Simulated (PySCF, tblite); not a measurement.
**C5H8BBr: geometry, infrared bands and NMR shifts**

Wanted: the infrared bands and NMR shifts of C5H8BBr (`B/C(C=C)=C(\C)Br`), by calculation.

Programs: tblite 0.8.0 and PySCF 2.14.0, with density-fitted response routines of our own. Each step states its level of theory. These are calculated values for one molecule in the gas phase, unless marked as measured. Atoms are numbered from 0 throughout.

## 1. The starting structure

15 atoms, charge 0, multiplicity 1; geometry from: force field or distance geometry start.

Bonds of the start (Å): B0–C1 1.59, C1–C2 1.50, C2–C3 1.32, C1–C4 1.35, C4–C5 1.51, C4–Br6 1.93, B0–H7 1.18, B0–H8 1.18, C2–H9 1.08, C3–H10 1.09, C3–H11 1.08, C5–H12 1.11, C5–H13 1.11, C5–H14 1.10.

## 2. Optimising the geometry with GFN2-xTB

What the job is given:

```
{"job": {"kind": "relax", "xc": "GFN2-xTB", "basis": "xTB"}, "charge": 0, "multiplicity": 1}
B     -0.142600    -1.588500    -0.011200
C      0.130700    -0.025300     0.130700
C      1.492100     0.393400     0.605000
C      2.606100    -0.230400     0.257300
C     -0.830900     0.892900    -0.082700
C     -2.231300     0.526600    -0.518300
Br    -0.475400     2.785400     0.063700
H     -1.191500    -1.990800    -0.368300
H      0.671300    -2.382800     0.301900
H      1.571400     1.280900     1.222600
H      2.598400    -1.104500    -0.386100
H      3.556000     0.124600     0.627500
H     -2.850700     1.439600    -0.641800
H     -2.704400    -0.103700     0.258400
H     -2.203500    -0.009400    -1.480600
```

Launch:

```
OMP_NUM_THREADS=1 python probes_run.py task.json out
```

One launch serves the whole session: the jobs run in the order shown.

Log:

```text
step      E/eV     max force
  0    -545.09900    1.184
  1    -545.14644    0.671
  2    -545.17462    0.381
  3    -545.18728    0.275
  4    -545.19248    0.186
  5    -545.19646    0.153
  6    -545.19959    0.138
  7    -545.20168    0.164
  8    -545.20327    0.111
  9    -545.20411    0.065
 10    -545.20467    0.054
 11    -545.20515    0.066
 12    -545.20563    0.075
 13    -545.20612    0.073
 14    -545.20669    0.058
 15    -545.20733    0.093
 16    -545.20794    0.093
 17    -545.20836    0.051
 18    -545.20860    0.037
 19    -545.20874    0.032
 20    -545.20886    0.042
 21    -545.20898    0.037
 22    -545.20909    0.023
 23    -545.20916    0.018
 24    -545.20920    0.018
 25    -545.20923    0.020
 26    -545.20926    0.021
 27    -545.20930    0.017
 28    -545.20933    0.014
 29    -545.20936    0.012
 30    -545.20939    0.013
 31    -545.20942    0.014
 32    -545.20945    0.015
 33    -545.20949    0.016
 34    -545.20953    0.016
 35    -545.20957    0.020
 36    -545.20964    0.029
 37    -545.20976    0.034
 38    -545.20991    0.034
 39    -545.21006    0.029
 40    -545.21019    0.029
 41    -545.21032    0.035
 42    -545.21045    0.034
 43    -545.21056    0.024
 44    -545.21064    0.020
 45    -545.21070    0.020
 46    -545.21078    0.027
 47    -545.21090    0.030
 48    -545.21103    0.030
 49    -545.21113    0.026
 50    -545.21118    0.035
 51    -545.21129    0.027
 52    -545.21143    0.023
 53    -545.21163    0.022
 54    -545.21178    0.024
 55    -545.21186    0.023
 56    -545.21191    0.017
 57    -545.21197    0.012
 58    -545.21199    0.011
 59    -545.21201    0.010
 60    -545.21202    0.011
 61    -545.21205    0.013
 62    -545.21207    0.016
 63    -545.21211    0.020
 64    -545.21218    0.024
 65    -545.21227    0.024
 66    -545.21240    0.026
 67    -545.21253    0.042
 68    -545.21262    0.039
 69    -545.21280    0.032
 70    -545.21314    0.052
 71    -545.21401    0.071
 72    -545.21063    0.224
 73    -545.21537    0.114
 74    -545.21623    0.079
 75    -545.21011    0.306
 76    -545.21785    0.054
 77    -545.21872    0.051
 78    -545.21487    0.264
 79    -545.21990    0.060
 80    -545.22048    0.063
 81    -545.22081    0.130
 82    -545.22173    0.062
 83    -545.22216    0.057
 84    -545.22387    0.069
 85    -545.22435    0.057
 86    -545.22501    0.052
 87    -545.22556    0.038
 88    -545.22580    0.047
 89    -545.22597    0.047
 90    -545.22614    0.043
 91    -545.22654    0.045
 92    -545.22686    0.045
 93    -545.22743    0.060
 94    -545.22810    0.070
 95    -545.22862    0.075
 96    -545.22929    0.076
 97    -545.22970    0.050
 98    -545.23015    0.036
 99    -545.23064    0.052
100    -545.23114    0.057
101    -545.23205    0.070
102    -545.23267    0.170
103    -545.23368    0.095
104    -545.23432    0.057
105    -545.23511    0.055
106    -545.23595    0.067
107    -545.23683    0.065
108    -545.23759    0.043
109    -545.23800    0.041
110    -545.23822    0.034
111    -545.23851    0.037
112    -545.23890    0.042
113    -545.23939    0.048
114    -545.23996    0.060
115    -545.24061    0.062
116    -545.24128    0.052
117    -545.24184    0.071
118    -545.24238    0.054
119    -545.24289    0.050
120    -545.24343    0.049
121    -545.24358    0.064
122    -545.24384    0.036
123    -545.24398    0.025
124    -545.24411    0.028
125    -545.24429    0.032
126    -545.24455    0.037
127    -545.24496    0.047
128    -545.24550    0.050
129    -545.24602    0.050
130    -545.24640    0.048
131    -545.24665    0.036
132    -545.24682    0.035
133    -545.24700    0.047
134    -545.24714    0.032
135    -545.24735    0.032
136    -545.24749    0.034
137    -545.24768    0.034
138    -545.24781    0.030
139    -545.24792    0.036
140    -545.24808    0.030
141    -545.24834    0.044
142    -545.24869    0.051
143    -545.24901    0.035
144    -545.24922    0.029
145    -545.24933    0.028
146    -545.24941    0.041
147    -545.24949    0.024
148    -545.24958    0.012
149    -545.24962    0.010
150    -545.24965    0.009
```

Along the way: (not every step is listed)

```csv
step,energy from step 0 (eV),largest force (eV/Å)
0,0.0000,1.1842
1,-0.0474,0.6713
2,-0.0756,0.3813
3,-0.0883,0.2752
4,-0.0935,0.1863
5,-0.0975,0.1534
6,-0.1006,0.1379
7,-0.1027,0.1644
8,-0.1043,0.1112
21,-0.1100,0.0367
34,-0.1105,0.0156
47,-0.1119,0.0299
60,-0.1130,0.0109
73,-0.1164,0.1144
86,-0.1260,0.0519
99,-0.1316,0.0525
112,-0.1399,0.0424
125,-0.1453,0.0323
138,-0.1488,0.0296
145,-0.1503,0.0279
146,-0.1504,0.0413
147,-0.1505,0.0242
148,-0.1506,0.0122
149,-0.1506,0.0103
150,-0.1506,0.0089
```

Distances of close pairs at the start and the end, largest changes first:

```csv
bond,before (Å),after (Å),change (Å)
B0–C1,1.593,1.553,-0.041
C1–C2,1.501,1.465,-0.036
C4–C5,1.512,1.487,-0.025
C5–H12,1.110,1.090,-0.020
C5–H14,1.102,1.085,-0.017
C5–H13,1.107,1.092,-0.015
B0–H8,1.180,1.168,-0.012
B0–H7,1.179,1.168,-0.010
```

The next job starts from the end point, and lists it.

## 3. Vibrational analysis with GFN2-xTB

What the job is given:

```
{"job": {"kind": "ir", "xc": "GFN2-xTB", "basis": "xTB"}, "charge": 0, "multiplicity": 1}
B     -0.054474    -1.572850    -0.195187
C      0.151736    -0.061042     0.092253
C      1.471663     0.379542     0.551015
C      2.605849    -0.249781     0.273125
C     -0.856812     0.823927    -0.033311
C     -2.269265     0.550739    -0.408738
Br    -0.601436     2.696642     0.343459
H     -0.799525    -1.950782    -1.012118
H      0.564727    -2.349852     0.418324
H      1.505478     1.290738     1.135454
H      2.629423    -1.145231    -0.325304
H      3.553792     0.117613     0.627937
H     -2.582839     1.220924    -1.209667
H     -2.923696     0.736810     0.444866
H     -2.399034    -0.479408    -0.724021
```

Log:

```text
mode    cm-1     km/mol
  1      54.0      4.49
  2      92.8      1.65
  3     127.6      0.93
  4     158.3      4.68
  5     214.4      7.79
  6     279.6      0.48
  7     298.6      2.51
  8     313.5      0.21
  9     345.2      2.68
 10     430.8      0.99
 11     504.7      0.07
 12     550.9     13.86
 13     670.2      4.94
 14     787.4      1.72
 15     818.0    119.72
 16     841.8     21.24
 17     893.9      9.01
 18     998.4      1.93
 19    1013.8     19.06
 20    1021.9      5.87
 21    1059.9      6.08
 22    1088.7     46.88
 23    1176.7      5.87
 24    1245.2    177.26
 25    1308.3      3.20
 26    1397.7     22.75
 27    1404.3      2.20
 28    1451.2     15.17
 29    1462.8     18.28
 30    1588.3    202.75
 31    1671.7      0.98
 32    2647.4    114.45
 33    2681.6    105.50
 34    2984.5      7.80
 35    3008.9     20.21
 36    3046.5     28.85
 37    3070.8      4.81
 38    3103.2     15.62
 39    3129.7     34.04
```

The strongest bands and the atoms that carry them (share of the mass-weighted mode):

```csv
cm⁻¹,km/mol,atoms
818,119.7,"H8 33 %, H7 30 %, B0 25 %"
1089,46.9,"C4 43 %, C5 23 %, H14 14 %, C1 11 %"
1245,177.3,"C1 41 %, B0 19 %, H8 11 %, C2 11 %"
1588,202.8,"C4 50 %, C1 44 %"
2647,114.5,"H7 68 %, H8 28 %"
2682,105.5,"H8 64 %, H7 24 %, B0 11 %"
3046,28.9,H9 92 %
3130,34.0,"H11 54 %, H10 35 %"
```

## 4. Nuclear shieldings: PBE0/pcSseg-1

Same as in step 3 but for these lines:

```diff
@@ -1,2 +1,2 @@
-{"job": {"kind": "ir", "xc": "GFN2-xTB", "basis": "xTB"}, "charge": 0, "multiplicity": 1}
+{"job": {"kind": "nmr", "xc": "PBE0", "basis": "pcSseg-1"}, "charge": 0, "multiplicity": 1}
 B     -0.054474    -1.572850    -0.195187
```

With the program's defaults for keys left out, this is: GIAO PBE0/pcSseg-1 NMR shielding, non-relativistic, gas phase.

Log:

```text
coarse grid: 58192 points
cycle   1  E = -2793.3518644709  dE = -4.649e-01  |g| = 7.974e-01  |ddm| = 3.710e+00
cycle   2  E = -2793.2817773537  dE =  7.009e-02  |g| = 7.649e-01  |ddm| = 9.825e-01
cycle   3  E = -2793.3772699880  dE = -9.549e-02  |g| = 3.458e-01  |ddm| = 9.394e-01
cycle   4  E = -2793.4088627864  dE = -3.159e-02  |g| = 8.127e-02  |ddm| = 3.674e-01
cycle   5  E = -2793.4102603229  dE = -1.398e-03  |g| = 1.975e-02  |ddm| = 1.024e-01
cycle   6  E = -2793.4103606364  dE = -1.003e-04  |g| = 7.939e-03  |ddm| = 3.460e-02
cycle   7  E = -2793.4103768326  dE = -1.620e-05  |g| = 1.929e-03  |ddm| = 9.433e-03
cycle   8  E = -2793.4103777345  dE = -9.019e-07  |g| = 7.607e-04  |ddm| = 2.625e-03
final grid: 123304 points
cycle   9  E = -2793.4103628853  dE =  1.456e-07  |g| = 1.120e-03  |ddm| = 2.525e-03
cycle  10  E = -2793.4103623429  dE =  5.424e-07  |g| = 1.828e-03  |ddm| = 2.508e-03
cycle  11  E = -2793.4103631983  dE = -8.553e-07  |g| = 2.166e-04  |ddm| = 1.608e-03
cycle  12  E = -2793.4103632106  dE = -1.232e-08  |g| = 2.664e-05  |ddm| = 2.469e-04
cycle  13  E = -2793.4103632108  dE = -1.746e-10  |g| = 5.268e-06  |ddm| = 2.545e-05
converged SCF energy = -2793.4103632108

GIAO shielding tensors (ppm)
atom      isotropic    diamagn.    paramagn.     s11        s22        s33       span
  0 B       27.162     194.651    -167.489    -25.631    -21.911    129.028    154.659
  1 C       33.243     254.396    -221.152    -59.813      8.597    150.946    210.759
  2 C       36.860     253.597    -216.737    -79.295     44.174    145.700    224.995
  3 C       59.665     254.557    -194.891    -47.037     64.361    161.673    208.710
  4 C        9.653     254.857    -245.205    -71.919     11.416     89.461    161.381
  5 C      154.026     246.766     -92.740    135.944    140.981    185.152     49.208
  6 Br    1907.478    3123.358   -1215.880   1316.926   1777.076   2628.431   1311.504
  7 H       24.265      31.534      -7.269     17.538     26.074     29.185     11.647
  8 H       24.339      31.249      -6.910     18.084     26.278     28.655     10.572
  9 H       24.269      31.313      -7.044     19.198     21.131     32.479     13.281
 10 H       26.409      32.083      -5.674     22.898     25.628     30.699      7.801
 11 H       26.062      28.534      -2.472     23.477     24.939     29.771      6.295
 12 H       29.094      28.157       0.938     24.387     28.627     34.270      9.883
 13 H       29.085      27.815       1.270     25.052     27.991     34.212      9.160
 14 H       28.657      30.529      -1.872     23.309     27.299     35.363     12.054
```

Run time: 35 s. Hardware: 1 thread of Arm Neoverse V1, shared host; peak memory 0.97 GiB.

Shifts follow as δ = σ(reference) − σ, with reference shieldings (ppm) from runs at the same level and on the same kind of geometry: 1H TMS 31.72, 13C TMS 186.9, 11B BF3·OEt2 100.1, 79Br HBr 2622. The references are single molecules in the gas phase. Atoms listed in one row are averaged.

```csv
atoms,environment,σ (ppm),δ (ppm),δ scaled to CDCl3
C4,fully substituted alkene carbon,9.7,177.3,156.3
C1,fully substituted alkene carbon,33.2,153.7,148.1
C2,alkene CH,36.9,150.1,144.5
C3,terminal =CH2 carbon,59.7,127.3,122.3
C5,allylic methyl carbon,154.0,32.9,30.2
H9,hydrogen on an alkene CH,24.27,7.45,7.13
"H7, H8",hydrogen on a boron bonded to C,24.30,7.41,–
H11,hydrogen on a terminal =CH2 carbon,26.06,5.65,5.44
H10,hydrogen on a terminal =CH2 carbon,26.41,5.31,5.11
"H12, H13, H14",hydrogen on an allylic methyl carbon,28.95,2.77,2.72
B0,"boron bonded to C, 2 H",27.2,72.9,–
Br6,bromine bonded to C,1907,715,–
```

The scaled column applies a straight-line fit of computed shieldings to shifts measured in CDCl3, with any fitted terms for Cl, Br or S neighbours (root-mean-square error 0.16 ppm for H, 1.9 ppm for C).

Charges from the same density, by scheme (e):

```csv
atoms,Mulliken,IAO,Hirshfeld,ESP fit
B0,0.23,0.02,0.14,0.34
C1,-0.23,-0.15,-0.09,0.09
C2,-0.14,-0.13,-0.06,-0.26
C3,-0.14,-0.30,-0.09,-0.37
C4,-0.27,0.02,0.05,-0.06
C5,-0.12,-0.43,-0.12,-0.46
Br6,-0.11,-0.01,0.01,-0.04
```

Mayer bond orders: B0–C1 1.00, C1–C2 1.07, C2–C3 1.95, C1–C4 1.65, C4–C5 1.08, C4–Br6 1.08.

## 5. Summary of results

| quantity | value |
| --- | --- |
| strongest single infrared mode (GFN2-xTB) | 1588 cm⁻¹, 203 km/mol |
| zero-point energy (GFN2-xTB) | 70.0 kcal/mol |
| 13C shifts against TMS (PBE0/pcSseg-1) | 177.3, 153.7, 150.1, 127.3, 32.9 ppm |
| 1H shifts against TMS (PBE0/pcSseg-1, means over atoms taken as alike) | 7.45, 7.41, 5.65, 5.31, 2.77 ppm |
| 11B shifts against BF3·OEt2 (PBE0/pcSseg-1) | 72.9 ppm |
| 79Br shifts against HBr (PBE0/pcSseg-1) | 715 ppm |

Relaxing lowered the energy by 0.151 eV in 150 steps; the close pair that moved most is B0–C1, from 1.593 to 1.553 Å. No mode is imaginary among the 39: a minimum at this level. The strongest single mode, at 1588 cm⁻¹, moves mainly C4 and C1. Unscaled tight-binding wavenumbers are off by several per cent, some by more. Its intensities can rank the bands wrongly. C4 stands next to heavy halogen, whose spin-orbit shielding this run leaves out, so the computed shift lies too far downfield, most of all for carbon beside Br or I. H9 (hydrogen on an alkene CH) lies farthest downfield among hydrogen, at 7.45 ppm; olefinic region. At PBE0/pcSseg-1: The widest tensor belongs to Br6: span 1312 ppm, with a paramagnetic part of -1216 ppm. Spin-orbit coupling is left out, which matters for shieldings and couplings at and beside the heavy atoms.
